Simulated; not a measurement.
# Ba3MgF8: the cell at several levels of theory, part 2 of 3

The system is Ba3MgF8 in the fluorite host structure, a generated structure that needn't be the ground state.

Plane waves. The steps go on from the part before.

## 3. Relaxation with r2SCAN

Start: the result of step 2.

input.yaml

```yaml
crystal:
  lattice:
    - [4.0810718636, -5.9505179988, 0.0]
    - [4.0810718636, 5.9505179988, 0.0]
    - [0.0, 0.0, 4.4069551765]
  atoms:
    - { symbol: Ba, position: [0.0, 0.0, 0.0] }
    - { symbol: F, position: [0.3873962771, 0.6126037229, 0.5] }
    - { symbol: F, position: [0.1190806529, 0.8809193471, 0.5] }
    - { symbol: Ba, position: [0.5, 0.0, 0.5] }
    - { symbol: F, position: [0.8226894736, 0.5949897883, 0.0] }
    - { symbol: F, position: [0.5949897883, 0.8226894736, 0.0] }
    - { symbol: Ba, position: [0.0, 0.5, 0.5] }
    - { symbol: F, position: [0.4050102117, 0.1773105264, 0.0] }
    - { symbol: F, position: [0.1773105264, 0.4050102117, 0.0] }
    - { symbol: Mg, position: [0.5, 0.5, 0.0] }
    - { symbol: F, position: [0.8809193471, 0.1190806529, 0.5] }
    - { symbol: F, position: [0.6126037229, 0.3873962771, 0.5] }
kpoints:
  mp_grid: { grid: [4, 4, 6] }
hamiltonian:
  xc: r2scan
scf:
  occupations: { method: fermi_dirac, width: 0.02 }
relax:
  f_tol: 0.005
  cell: {}
```

Standard output:

```text
Engine: dft, x86_64-unknown-linux-gnu
Pseudopotentials: kind: paw
Pseudopotential: Ba, paw, valence charge 10, recommended cutoff 500 eV (meta_gga), Ba.paw
Pseudopotential: F, paw, valence charge 7, recommended cutoff 500 eV (meta_gga), F.paw
Pseudopotential: Mg, paw, valence charge 10, recommended cutoff 500 eV (meta_gga), Mg.paw
Functional definition: r2SCAN
  parameter k0 = 0.174
  parameter k1 = 0.065
  parameter a1 = 4.9479
  exchange = r2scan_x(k0 = k0, k1 = k1, a1 = a1)
  correlation = r2scan_c
Crystal: 12 atoms, lattice volume = 214.041 Å³
Basis set: ecut = 500 eV, 5419 PW (Γ), exchange–correlation on 216×216×144 points (64 copies of the dense FFT grid, shifted against one another)
Bands: 60, of which v1, the nominal top of the filled ones, is band 48 counted from 1 (47 counted from 0)
Symmetry: 8 space group operations
Space group: Cmmm (ITA 65), of the structure as read, at distance tolerance 6.0e-5 Å
k-points: 28 of 96
Non-local potential: Ba, projectors of the file, l = 0: 3, l = 1: 2, l = 2: 2, l = 3: 2
Non-local potential: F, projectors of the file, l = 0: 2, l = 1: 2, l = 2: 1
Non-local potential: Mg, projectors of the file, l = 0: 3, l = 1: 2, l = 2: 1
PAW form: soft (Blöchl's): semilocal exchange-correlation on the pseudo side does not see the compensation charge
PAW frozen core: Ba, regenerated for the run's functional (the file was generated under x = pbe(κ = 0.804, μ = 0.2195149727645171), c = pbe(β = 0.06672455060314922))
PAW frozen core: F, regenerated for the run's functional (the file was generated under x = pbe(κ = 0.804, μ = 0.2195149727645171), c = pbe(β = 0.06672455060314922))
PAW frozen core: Mg, regenerated for the run's functional (the file was generated under x = pbe(κ = 0.804, μ = 0.2195149727645171), c = pbe(β = 0.06672455060314922))
PAW one-centre angular grid: Ba, 302 points (default); XC on 160 Gauss nodes
PAW one-centre angular grid: F, 302 points (default); XC on 160 Gauss nodes
PAW one-centre angular grid: Mg, 302 points (default); XC on 224 Gauss nodes
Initial density: superposition of atomic densities (neutral atoms: chi_scale 0, normalization atom), corrected by the library's trained network
Initial wavefunctions: pseudopotential atomic-orbital guess
Functional: x = r2scan, c = r2scan; τ floored in thin density (d = 2e-4 eV/Å³)
SCF iter   1: F=—  HF=-26321.480215 eV  |F-HF|=—  |Δ(HF+E_count)|=         —  Δρ=9.43e-3  dr2=1.96e-1  dr2_τ=2.48e-1  ethr=1.77e-3  ⟨swp⟩=7.9  Hψ=7744  notcnv=0  defer=21
preconditioner: auto → Resta (q_TF=auto, 2.387 Å⁻¹)  ε∞=2.9  [insulator: Δε(μ)=6.083 eV  Ē_g=17.302 eV  σ=0.020 eV  W_gap=1.00  n_scr=56 (ndim 8)  ℏωp=23.8 eV  f_vac=0.122  D(μ)=0.00/eV (n_scr^D=0)  ε∞_Penn≈2.9]
SCF iter   2: F=—  HF=-26321.777156 eV  |F-HF|=—  |Δ(HF+E_count)|=   2.97e-1  Δρ=4.15e-3  dr2=1.77e-2  dr2_τ=4.27e-3  ethr=2.05e-4  ⟨swp⟩=3.0  Hψ=3465  notcnv=0  defer=140
SCF iter   3: F=—  HF=-26321.774078 eV  |F-HF|=—  |Δ(HF+E_count)|=   3.08e-3  Δρ=1.54e-3  dr2=4.09e-3  dr2_τ=4.76e-4  ethr=1.84e-5  ⟨swp⟩=3.0  Hψ=3025  notcnv=0
automatic band count: iteration 3 solves 55 bands in place of 60: the levels show a gap, and the empty bands left out lie too high to hold charge; the band table lists the bands solved (type scf.n_extra_bands for more)
SCF iter   4: F=—  HF=-26321.773172 eV  |F-HF|=—  |Δ(HF+E_count)|=   9.06e-4  Δρ=3.67e-4  dr2=1.50e-4  dr2_τ=2.51e-5  ethr=4.26e-6  ⟨swp⟩=3.0  Hψ=2851  notcnv=0
SCF iter   5: F=—  HF=-26321.772945 eV  |F-HF|=—  |Δ(HF+E_count)|=   2.27e-4  Δρ=1.23e-4  dr2=2.17e-5  dr2_τ=2.34e-6  ethr=1.56e-7  ⟨swp⟩=2.0  Hψ=2744  notcnv=0
SCF iter   6: F=—  HF=-26321.773434 eV  |F-HF|=—  |Δ(HF+E_count)|=   4.89e-4  Δρ=4.76e-5  dr2=3.13e-6  dr2_τ=3.43e-7  ethr=2.26e-8  ⟨swp⟩=2.0  Hψ=2691  notcnv=0
SCF iter   7: F=—  HF=-26321.773435 eV  |F-HF|=—  |Δ(HF+E_count)|=   4.19e-7  Δρ=7.67e-6  dr2=1.37e-7  dr2_τ=1.14e-8  ethr=3.26e-9  ⟨swp⟩=2.0  Hψ=2702  notcnv=0
SCF iter   8: F=-26321.773435 eV  HF=-26321.773435 eV  |F-HF|=1.20e-9  |Δ(HF+E_count)|=   1.64e-7  Δρ=3.49e-6  dr2=1.95e-8  dr2_τ=1.51e-9  ethr=1.04e-10  ⟨swp⟩=4.0  Hψ=5613  notcnv=0
SCF 1 converged in 8 iterations: F = -26321.773435 eV  dr2 = 1.95e-8
relax step   1: F+E_penalty+E_count = -26321.77343501 eV  Δ(F+E_penalty+E_count) = +0.000e0 eV  max|allowed force component| = 6.015e-2 eV/Å  Δτ_max = 0.0000 Å  P = -1.815 GPa  Ω = 214.041 Å³  (8 SCF iters, dr2 threshold 1.00e-7 eV, accepted)
Crystal: 12 atoms, lattice volume = 202.073 Å³
Basis set: ecut = 500 eV, 5109 PW (Γ), exchange–correlation on 216×216×144 points (64 copies of the dense FFT grid, shifted against one another)
Initial density: handed on by an earlier stage of this run
Initial wavefunctions: those handed on with the density
iter 1 solved again at ethr=6.37e-5 eV; its pass at ethr=3.10e-3 eV (dr2=6.11e-2 eV) is discarded
SCF iter   1: F=—  HF=-26321.787740 eV  |F-HF|=—  |Δ(HF+E_count)|=         —  Δρ=4.59e-3  dr2=6.25e-2  dr2_τ=3.86e-1  ethr=6.37e-5  ⟨swp⟩=2.9  Hψ=7512  notcnv=0
automatic band count: iteration 1 solves 55 bands in place of 60: the levels show a gap, and the empty bands left out lie too high to hold charge; the band table lists the bands solved (type scf.n_extra_bands for more)
preconditioner: auto → Resta (q_TF=auto, 2.410 Å⁻¹)  ε∞=3.2  [insulator: Δε(μ)=5.815 eV  Ē_g=16.588 eV  σ=0.020 eV  W_gap=1.00  n_scr=52 (ndim 8)  ℏωp=24.5 eV  f_vac=0.108  D(μ)=0.00/eV (n_scr^D=0)  ε∞_Penn≈3.2]
SCF iter   2: F=—  HF=-26321.764646 eV  |F-HF|=—  |Δ(HF+E_count)|=   2.31e-2  Δρ=2.36e-3  dr2=1.57e-2  dr2_τ=1.03e-3  ethr=6.37e-5  ⟨swp⟩=4.0  Hψ=3225  notcnv=0
SCF iter   3: F=—  HF=-26321.761720 eV  |F-HF|=—  |Δ(HF+E_count)|=   2.93e-3  Δρ=9.15e-4  dr2=3.19e-3  dr2_τ=1.56e-4  ethr=1.63e-5  ⟨swp⟩=3.6  Hψ=2795  notcnv=0  defer=1
SCF iter   4: F=—  HF=-26321.761041 eV  |F-HF|=—  |Δ(HF+E_count)|=   6.79e-4  Δρ=2.87e-4  dr2=1.83e-4  dr2_τ=1.22e-5  ethr=3.32e-6  ⟨swp⟩=2.6  Hψ=2821  notcnv=0  defer=82
SCF iter   5: F=—  HF=-26321.761648 eV  |F-HF|=—  |Δ(HF+E_count)|=   6.07e-4  Δρ=1.33e-4  dr2=2.31e-5  dr2_τ=2.49e-6  ethr=1.91e-7  ⟨swp⟩=2.0  Hψ=2626  notcnv=0  defer=82
SCF iter   6: F=—  HF=-26321.761653 eV  |F-HF|=—  |Δ(HF+E_count)|=   5.28e-6  Δρ=6.50e-5  dr2=5.25e-6  dr2_τ=5.50e-7  ethr=2.41e-8  ⟨swp⟩=2.0  Hψ=2555  notcnv=0  defer=82
SCF iter   7: F=-26321.761654 eV  HF=-26321.761654 eV  |F-HF|=2.73e-7  |Δ(HF+E_count)|=   6.63e-7  Δρ=1.04e-5  dr2=2.57e-7  dr2_τ=2.09e-8  ethr=1.25e-9  ⟨swp⟩=4.0  Hψ=5592  notcnv=0
SCF 2 converged in 7 iterations: F = -26321.761654 eV  dr2 = 2.57e-7
relax step   2: F+E_penalty+E_count = -26321.76165435 eV  Δ(F+E_penalty+E_count) = +1.178e-2 eV  max|allowed force component| = 2.579e-1 eV/Å  Δτ_max = 0.0277 Å  P = +2.108 GPa  Ω = 202.073 Å³  energy of the carried Pulay correction = +5.805e-3 eV  (7 SCF iters, dr2 threshold 1.20e-6 eV, rejected (line search))
Crystal: 12 atoms, lattice volume = 209.077 Å³
Basis set: ecut = 500 eV, 5305 PW (Γ), exchange–correlation on 216×216×144 points (64 copies of the dense FFT grid, shifted against one another)
iter 1 solved again at ethr=4.16e-5 eV; its pass at ethr=3.10e-3 eV (dr2=3.99e-2 eV) is discarded
SCF iter   1: F=—  HF=-26321.571200 eV  |F-HF|=—  |Δ(HF+E_count)|=         —  Δρ=4.64e-3  dr2=4.07e-2  dr2_τ=4.06e-1  ethr=4.16e-5  ⟨swp⟩=3.1  Hψ=7589  notcnv=0
automatic band count: iteration 1 solves 55 bands in place of 60: the levels show a gap, and the empty bands left out lie too high to hold charge; the band table lists the bands solved (type scf.n_extra_bands for more)
preconditioner: auto → Resta (q_TF=auto, 2.396 Å⁻¹)  ε∞=3.2  [insulator: Δε(μ)=5.818 eV  Ē_g=16.408 eV  σ=0.020 eV  W_gap=1.00  n_scr=56 (ndim 8)  ℏωp=24.1 eV  f_vac=0.127  D(μ)=0.00/eV (n_scr^D=0)  ε∞_Penn≈3.2]
SCF iter   2: F=—  HF=-26321.814762 eV  |F-HF|=—  |Δ(HF+E_count)|=   2.44e-1  Δρ=2.52e-3  dr2=9.03e-3  dr2_τ=1.08e-3  ethr=4.16e-5  ⟨swp⟩=3.8  Hψ=3111  notcnv=0
SCF iter   3: F=—  HF=-26321.813600 eV  |F-HF|=—  |Δ(HF+E_count)|=   1.16e-3  Δρ=9.96e-4  dr2=2.71e-3  dr2_τ=1.66e-4  ethr=9.41e-6  ⟨swp⟩=2.1  Hψ=2723  notcnv=0
SCF iter   4: F=—  HF=-26321.813017 eV  |F-HF|=—  |Δ(HF+E_count)|=   5.83e-4  Δρ=2.23e-4  dr2=1.62e-4  dr2_τ=6.58e-6  ethr=2.82e-6  ⟨swp⟩=2.7  Hψ=2732  notcnv=0
SCF iter   5: F=—  HF=-26321.813060 eV  |F-HF|=—  |Δ(HF+E_count)|=   4.29e-5  Δρ=9.96e-5  dr2=1.47e-5  dr2_τ=1.48e-6  ethr=1.68e-7  ⟨swp⟩=2.0  Hψ=2740  notcnv=0
SCF iter   6: F=—  HF=-26321.813561 eV  |F-HF|=—  |Δ(HF+E_count)|=   5.02e-4  Δρ=7.77e-5  dr2=7.36e-6  dr2_τ=6.89e-7  ethr=1.53e-8  ⟨swp⟩=2.0  Hψ=2694  notcnv=0
SCF iter   7: F=—  HF=-26321.813560 eV  |F-HF|=—  |Δ(HF+E_count)|=   1.23e-6  Δρ=1.35e-5  dr2=2.45e-7  dr2_τ=1.69e-8  ethr=7.66e-9  ⟨swp⟩=2.0  Hψ=2520  notcnv=0
SCF iter   8: F=—  HF=-26321.813560 eV  |F-HF|=—  |Δ(HF+E_count)|=   2.23e-7  Δρ=2.50e-6  dr2=1.27e-8  dr2_τ=7.22e-10  ethr=2.55e-10  ⟨swp⟩=2.0  Hψ=2732  notcnv=0
SCF iter   9: F=—  HF=-26321.813560 eV  |F-HF|=—  |Δ(HF+E_count)|=   9.25e-9  Δρ=2.49e-6  dr2=7.26e-9  dr2_τ=6.81e-10  ethr=1.33e-11  ⟨swp⟩=2.0  Hψ=2667  notcnv=0
SCF iter  10: F=—  HF=-26321.813560 eV  |F-HF|=—  |Δ(HF+E_count)|=   1.59e-9  Δρ=3.02e-7  dr2=1.54e-10  dr2_τ=1.22e-11  ethr=7.57e-12  ⟨swp⟩=2.0  Hψ=2443  notcnv=0
SCF iter  11: F=-26321.813560 eV  HF=-26321.813560 eV  |F-HF|=3.64e-12  |Δ(HF+E_count)|=  8.00e-11  Δρ=8.45e-8  dr2=1.52e-11  dr2_τ=8.95e-13  ethr=1.00e-12  ⟨swp⟩=4.0  Hψ=5639  notcnv=0
SCF 3 converged in 11 iterations: F = -26321.813560 eV  dr2 = 1.52e-11
relax step   3: F+E_penalty+E_count = -26321.81356013 eV  Δ(F+E_penalty+E_count) = -4.013e-2 eV  max|allowed force component| = 2.231e-2 eV/Å  Δτ_max = 0.0177 Å  P = -0.446 GPa  Ω = 209.077 Å³  energy of the carried Pulay correction = +2.341e-3 eV  (11 SCF iters, accepted)
[... 12 lines left out ...]
relax step   4: F+E_penalty+E_count = -26321.81656724 eV  Δ(F+E_penalty+E_count) = -3.007e-3 eV  max|allowed force component| = 9.886e-3 eV/Å  Δτ_max = 0.0057 Å  P = +0.037 GPa  Ω = 207.487 Å³  energy of the carried Pulay correction = +3.110e-3 eV  (6 SCF iters, dr2 threshold 5.45e-7 eV, accepted)
[... 10 lines left out ...]
relax step   5: F+E_penalty+E_count = -26321.81656287 eV  Δ(F+E_penalty+E_count) = +4.376e-6 eV  max|allowed force component| = 4.660e-3 eV/Å  Δτ_max = 0.0015 Å  P = +0.001 GPa  Ω = 207.602 Å³  energy of the carried Pulay correction = +3.054e-3 eV  (5 SCF iters, dr2 threshold 9.41e-9 eV, accepted)
Basis set: ecut = 500 eV, 5273 PW (Γ), exchange–correlation on 216×216×128 points (64 copies of the dense FFT grid, shifted against one another)
Initial wavefunctions: pseudopotential atomic-orbital guess (no wavefunctions were taken with the density)
iter 1 solved again at ethr=5.55e-8 eV; its pass at ethr=3.10e-3 eV (dr2=5.33e-5 eV) is discarded
SCF iter   1: F=—  HF=-26321.813077 eV  |F-HF|=—  |Δ(HF+E_count)|=         —  Δρ=1.13e-4  dr2=2.64e-6  dr2_τ=9.27e-6  ethr=5.55e-8  ⟨swp⟩=3.8  Hψ=14394  notcnv=0
preconditioner: auto → Resta (q_TF=auto, 2.399 Å⁻¹)  ε∞=3.0  [insulator: Δε(μ)=5.727 eV  Ē_g=17.184 eV  σ=0.020 eV  W_gap=1.00  n_scr=56 (ndim 8)  ℏωp=24.2 eV  f_vac=0.121  D(μ)=0.00/eV (n_scr^D=0)  ε∞_Penn≈3.0]
SCF iter   2: F=—  HF=-26321.813082 eV  |F-HF|=—  |Δ(HF+E_count)|=   5.35e-6  Δρ=5.68e-5  dr2=7.96e-7  dr2_τ=1.28e-6  ethr=2.75e-9  ⟨swp⟩=2.0  Hψ=2975  notcnv=0
SCF iter   3: F=—  HF=-26321.813084 eV  |F-HF|=—  |Δ(HF+E_count)|=   1.50e-6  Δρ=1.54e-5  dr2=1.62e-7  dr2_τ=5.72e-8  ethr=8.30e-10  ⟨swp⟩=2.0  Hψ=2830  notcnv=0
SCF iter   4: F=—  HF=-26321.813084 eV  |F-HF|=—  |Δ(HF+E_count)|=   2.23e-9  Δρ=1.17e-6  dr2=1.61e-9  dr2_τ=3.41e-10  ethr=1.69e-10  ⟨swp⟩=2.0  Hψ=2833  notcnv=0
SCF iter   5: F=-26321.813084 eV  HF=-26321.813084 eV  |F-HF|=3.64e-12  |Δ(HF+E_count)|=   1.38e-9  Δρ=3.04e-7  dr2=1.09e-10  dr2_τ=3.61e-11  ethr=1.00e-12  ⟨swp⟩=4.2  Hψ=8003  notcnv=0
SCF 6 converged in 5 iterations: F = -26321.813084 eV  dr2 = 1.09e-10
relax step   6: F+E_penalty+E_count = -26321.81308371 eV  Δ(F+E_penalty+E_count) = +3.479e-3 eV  max|allowed force component| = 4.382e-3 eV/Å  Δτ_max = 0.0000 Å  P = +0.021 GPa  Ω = 207.602 Å³  stress off target by 2.80e-2 GPa  SCF on the basis re-selected at this cell (its energy is not comparable with the rows above)  (5 SCF iters)
basis re-selected at this cell: Δ(F+E_penalty+E_count) = +3.479e-3 eV, ΔP = +0.020 GPa vs the last step (what re-selecting the basis moved, of the pressure what is left beyond the Pulay correction that the steps carried, after the strain that the cell walked since its last selection, with what the two solves' SCF thresholds leave and, on support functions, any second-order correction that the steps lacked; it is no measure of the basis error at this ecutwfc). The dense FFT grid was sized anew with the basis: this SCF ran on 54×54×32 points, the steps before it on 54×54×36, so part of this shift can come from that change (see relax.cell in the input reference). This SCF's stress stands 2.80e-2 GPa from its target on what of the cell is left free (relax.cell.stress_tol is 5.00e-2 GPa) and its largest allowed force component is 4.38e-3 eV/Å (relax.f_tol is 5.00e-3 eV/Å): within both
SCF converged after 5 iterations
Free energy (F): -26321.813084 eV
Harris-Foulkes:  -26321.813084 eV  (|F-HF|=3.64e-12)
Internal energy: -26321.813084 eV  (E = F + TS)
E sigma→0 (E₀):  -26321.813084 eV
Fermi energy:    6.766480 eV
--- Per-component energies (eV) ---
  E_band       = -766.868109
  E_kinetic    = 2257.361544
  E_local      = -7557.216891  (includes V_loc(G=0)·N_el)
  E_nonlocal   = 844.344033
  E_hartree    = 2862.809682
  E_xc         = -1141.333764
  E_vxc        = -1425.152424  (∫ρ·V_xc dr)
  E_paw        = -17675.693610  (= ΣΔE_a)
  E_vpaw       = -705.775158  (= ΣTr[D̂ρ^β])
  E_aug_tail   = 0.008250  (compensation charges beyond the density's cutoff)
  E_vtau       = 93.942412  (kinetic-family band-sum trace: ∫τ·v_τ [+ j·A + Jᵃ·Aᵃ] dr)
  E_ewald      = -5912.026236
  E_core_change = -0.066093  (= ΣΔE_core)
  E_smearing   = -0.000000  (= −TS)
  E_closure    = -0.000000  (closes the sum)
  Σ components = -26321.813084   (vs F -26321.813084, Δ=0.00e0)
--- Forces (eV/Å), atoms counted from 1 ---
  atom   1  Ba    -0.00000000     0.00000000     0.00000000
  atom   2  F      0.00000000     0.00438172     0.00000000
  atom   3  F      0.00000000    -0.00226632     0.00000000
  atom   4  Ba     0.00000000     0.00000000     0.00000000
  atom   5  F     -0.00195712    -0.00167207     0.00000000
  atom   6  F     -0.00195712     0.00167207     0.00000000
  atom   7  Ba     0.00000000     0.00000000     0.00000000
  atom   8  F      0.00195712    -0.00167207     0.00000000
  atom   9  F      0.00195712     0.00167207     0.00000000
  atom  10  Mg     0.00000000     0.00000000     0.00000000
  atom  11  F      0.00000000     0.00226632     0.00000000
  atom  12  F      0.00000000    -0.00438172     0.00000000
  max |Σ_I F_I| component: 8.67e-19 eV/Å
--- Stress (GPa, compression-positive) ---
        0.009396       0.000000       0.000000
        0.000000       0.027995       0.000000
        0.000000       0.000000       0.024853
  P = ⅓ Tr σ = 0.0207 GPa (0.207 kbar)
--- Band table (eV; the first three rows and the last of 28) ---
  k-point 0: bands = ["-71.5354", "-36.6617", "-36.6249", "-36.6042", "-21.1297", "-20.5333", "-20.4226", "-18.5951", "-18.2763", "-17.7022", "-17.5757", "-17.5511", "-17.4314", "-16.6095", "-16.5197", "-5.9542", "-5.8524", "-5.6733", "-5.4597", "-5.3305", "-5.2610", "-5.2493", "-5.0515", "-4.8847", "0.3517", "0.5343", "0.7649", "0.7880", "1.3980", "1.4929", "1.6019", "1.6982", "1.7081", "1.7773", "1.8261", "1.8268", "1.8909", "1.9528", "2.2207", "2.3003", "2.3816", "2.5638", "2.6878", "3.0041", "3.3086", "3.4518", "3.4737", "3.8565", "9.6172", "10.9343", "12.1895", "12.3655", "12.4418", "12.4464", "12.6481", "12.8304", "13.2476", "13.5075", "13.5784", "14.2314"]
  k-point 1: bands = ["-71.5354", "-36.6618", "-36.6249", "-36.6042", "-21.0733", "-20.5329", "-20.4011", "-18.5882", "-18.3300", "-17.6981", "-17.5911", "-17.5638", "-17.4642", "-16.6120", "-16.5316", "-5.8882", "-5.8161", "-5.7744", "-5.4477", "-5.3758", "-5.2981", "-5.2686", "-5.0797", "-4.9312", "0.4494", "0.7531", "0.7926", "0.8172", "1.3474", "1.4043", "1.5918", "1.6973", "1.7664", "1.7880", "1.8735", "1.8902", "1.9149", "1.9562", "2.1576", "2.2642", "2.3684", "2.4985", "2.6784", "3.1544", "3.2299", "3.4567", "3.4709", "3.8653", "9.9617", "11.1359", "11.3421", "11.9182", "12.4517", "12.7060", "13.0398", "13.2023", "13.3360", "13.6263", "13.6691", "14.1464"]
  k-point 2: bands = ["-71.5354", "-36.6620", "-36.6249", "-36.6042", "-20.9366", "-20.5528", "-20.3567", "-18.5742", "-18.4388", "-17.6899", "-17.6737", "-17.5392", "-17.5310", "-16.6161", "-16.5564", "-5.9636", "-5.7397", "-5.7246", "-5.4869", "-5.4237", "-5.3872", "-5.3052", "-5.1311", "-5.0202", "0.6790", "0.8225", "0.8766", "1.2134", "1.3468", "1.3562", "1.4450", "1.4876", "1.7139", "1.8404", "1.8445", "1.8933", "1.9120", "2.1110", "2.2086", "2.3233", "2.3398", "2.5686", "2.6399", "3.1726", "3.2724", "3.4514", "3.4554", "3.8835", "10.5998", "10.6290", "11.5798", "11.6600", "12.4770", "12.6547", "13.1321", "13.3949", "13.5662", "13.6682", "13.8765", "13.9153"]
  k-point 27: bands = ["-71.5354", "-36.6621", "-36.6249", "-36.6042", "-20.8407", "-20.5753", "-20.3341", "-18.7395", "-18.3270", "-17.7428", "-17.6595", "-17.5881", "-17.5047", "-16.7530", "-16.4323", "-6.0974", "-5.8938", "-5.6013", "-5.6002", "-5.3512", "-5.3386", "-5.1691", "-5.1466", "-5.0761", "0.4964", "0.6254", "1.0539", "1.1940", "1.3784", "1.4172", "1.4608", "1.5571", "1.6512", "1.6715", "1.7473", "1.9000", "2.0743", "2.1089", "2.4119", "2.5037", "2.5487", "2.6610", "2.9081", "3.0963", "3.1306", "3.3233", "3.4632", "3.6749", "9.7396", "11.2048", "11.9428", "12.4660", "12.5362", "12.5547", "12.7470", "13.4057", "13.5644", "13.7267", "14.4352", "14.5346"]
--- Relaxed structure (5 steps of the walk, 4 accepted, 1 SCFs on fresh bases) ---
  F+E_penalty+E_count = -26321.81308371 eV   max|allowed force component| = 4.382e-3 eV/Å   (the final SCF, on the basis selected at the relaxed cell)
  cell:  # Å, volume = 207.6022 Å³
    - [4.044840270896015, -5.896630151139155, 0.0]
    - [4.044840270896015, 5.896630151139155, 0.0]
    - [0.0, 0.0, 4.352077957396797]
  atoms:
    - { symbol: Ba, position: [-8.665739652674305e-21, -9.045329215543786e-21, 0.0] }
    - { symbol: F, position: [0.3892166983881163, 0.6107833016118838, 0.5] }
    - { symbol: F, position: [0.11870800539296128, 0.8812919946070388, 0.5] }
    - { symbol: Ba, position: [0.5, 0.0, 0.5] }
    - { symbol: F, position: [0.8211494335198005, 0.5939552200500203, 0.0] }
    - { symbol: F, position: [0.5939552200500203, 0.8211494335198005, 0.0] }
    - { symbol: Ba, position: [0.0, 0.5, 0.5] }
    - { symbol: F, position: [0.4060447799499797, 0.17885056648019948, 0.0] }
    - { symbol: F, position: [0.17885056648019948, 0.4060447799499797, 0.0] }
    - { symbol: Mg, position: [0.5, 0.5, 0.0] }
    - { symbol: F, position: [0.8812919946070388, 0.11870800539296128, 0.5] }
    - { symbol: F, position: [0.6107833016118838, 0.3892166983881163, 0.5] }
```

It took 12 s on 1 × NVIDIA H100 80GB HBM3 with 2 threads of AMD EPYC 7R13 (Zen 3), shared host; peak host memory 1.4 GiB.

Ionic steps:

```
step  energy change (meV/atom)  largest force (eV/Å)  pressure (GPa)  volume (Å³/atom)
   1                       0.0                0.0601           -1.82            17.837
  2*                       1.0                0.2579            2.11            16.839
   3                      -3.3                0.0223           -0.45            17.423
   4                      -3.6                0.0099            0.04            17.291
   5                      -3.6                0.0047            0.00            17.300
   6                      -3.3                0.0044            0.02            17.300
```

A star marks a trial step that the optimiser took back.

Step 6 solves the same cell on a plane-wave basis chosen anew, so the energy can jump there without a move.

The table lists every geometry solved, with passes on a fresh basis, whose energies don't compare exactly with the rows above.

```
                       before   after   change
                a (Å)   8.162   8.090  -0.89 %
                b (Å)  11.901  11.793  -0.91 %
                c (Å)   4.407   4.352  -1.25 %
     volume (Å³/atom)  17.837  17.300  -3.01 %
shortest distance (Å)   2.177   2.148  -1.35 %
          space group    Cmmm    Cmmm     same
```

(Part 2 of 3 ends here.)
